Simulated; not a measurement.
# C2H3BrFN: two torsions

Computed with an electronic-structure code. Level: RKS PBE0-D4/def2-SVP.

### 1 The starting structure

SMILES `N=C(Br)CF`, 8 atoms, charge 0, spin multiplicity 1.

Atoms are counted from 1 here; the program's logs count them from 0.

Bond lengths: N1–C2 1.260 Å, N1–H6 1.031 Å, C2–Br3 1.957 Å, C2–C4 1.515 Å, C4–F5 1.372 Å, C4–H7 1.115 Å, C4–H8 1.111 Å. Angles: C2–N1–H6 114.0°, N1–C2–Br3 125.1°, N1–C2–C4 122.2°, Br3–C2–C4 112.6°, C2–C4–F5 112.9°, C2–C4–H7 107.9°, C2–C4–H8 107.4°, F5–C4–H7 109.3°, F5–C4–H8 110.5°, H7–C4–H8 108.8°.

Coordinates:

```
N    -1.21646   -0.27333    0.97553
C    -0.12103    0.10746    0.48187
Br    1.28041    1.06359    1.45684
C     0.26911   -0.19622   -0.95059
F     0.99473    0.81302   -1.53038
H    -1.32039   -0.06241    1.97950
H     0.87453   -1.13273   -0.94985
H    -0.66881   -0.37648   -1.51883
```

This geometry comes from a loose relaxation at PBE in a small basis, which is not shown.

### 3 Setting up the map

- dihedral N1–C2–C4–F5: 9 values from −180 to 140 °, periodic
- dihedral H6–N1–C2–C4: 9 values from −180 to 140 °, periodic

Nothing else is relaxed (all other coordinates rigid). Energies count from the relaxed molecule at the same level.

(The set-up runs are not shown.)

### 4 Grid point dihedral N1–C2–C4–F5 = −60°, dihedral H6–N1–C2–C4 = 20°

input.yaml

```yaml
crystal:
  periodic: [false, false, false]
  atoms:
    - { symbol: "N", position_ang: [-1.211023, -0.252031, 0.963343] }
    - { symbol: C, position_ang: [-0.115879, 0.105615, 0.478961] }
    - { symbol: Br, position_ang: [0.195953, 0.44901, -1.392219] }
    - { symbol: C, position_ang: [1.091534, 0.371815, 1.33818] }
    - { symbol: F, position_ang: [0.874439, 1.362377, 2.241417] }
    - { symbol: H, position_ang: [-1.311103, -0.03816, 1.957248] }
    - { symbol: H, position_ang: [1.34631, -0.560182, 1.874347] }
    - { symbol: H, position_ang: [1.921621, 0.639923, 0.665728] }
basis:
  gaussian: { orbitals: def2-SVP }
hamiltonian:
  xc: pbe0
  dispersion: d4
output:
  forces: true
```

Started as:

```
dft run input.yaml --threads 1 --pin off --max-ram 2560MiB --backend cpu --events-out ev --progress --plain --runs-dir out
```

**Question.** How long does this run take on 1 thread of Intel Xeon Platinum 8375C at 2.90GHz (Ice Lake), shared host, and how much memory does it need?

About 4 s, with a peak of 0.23 GiB.
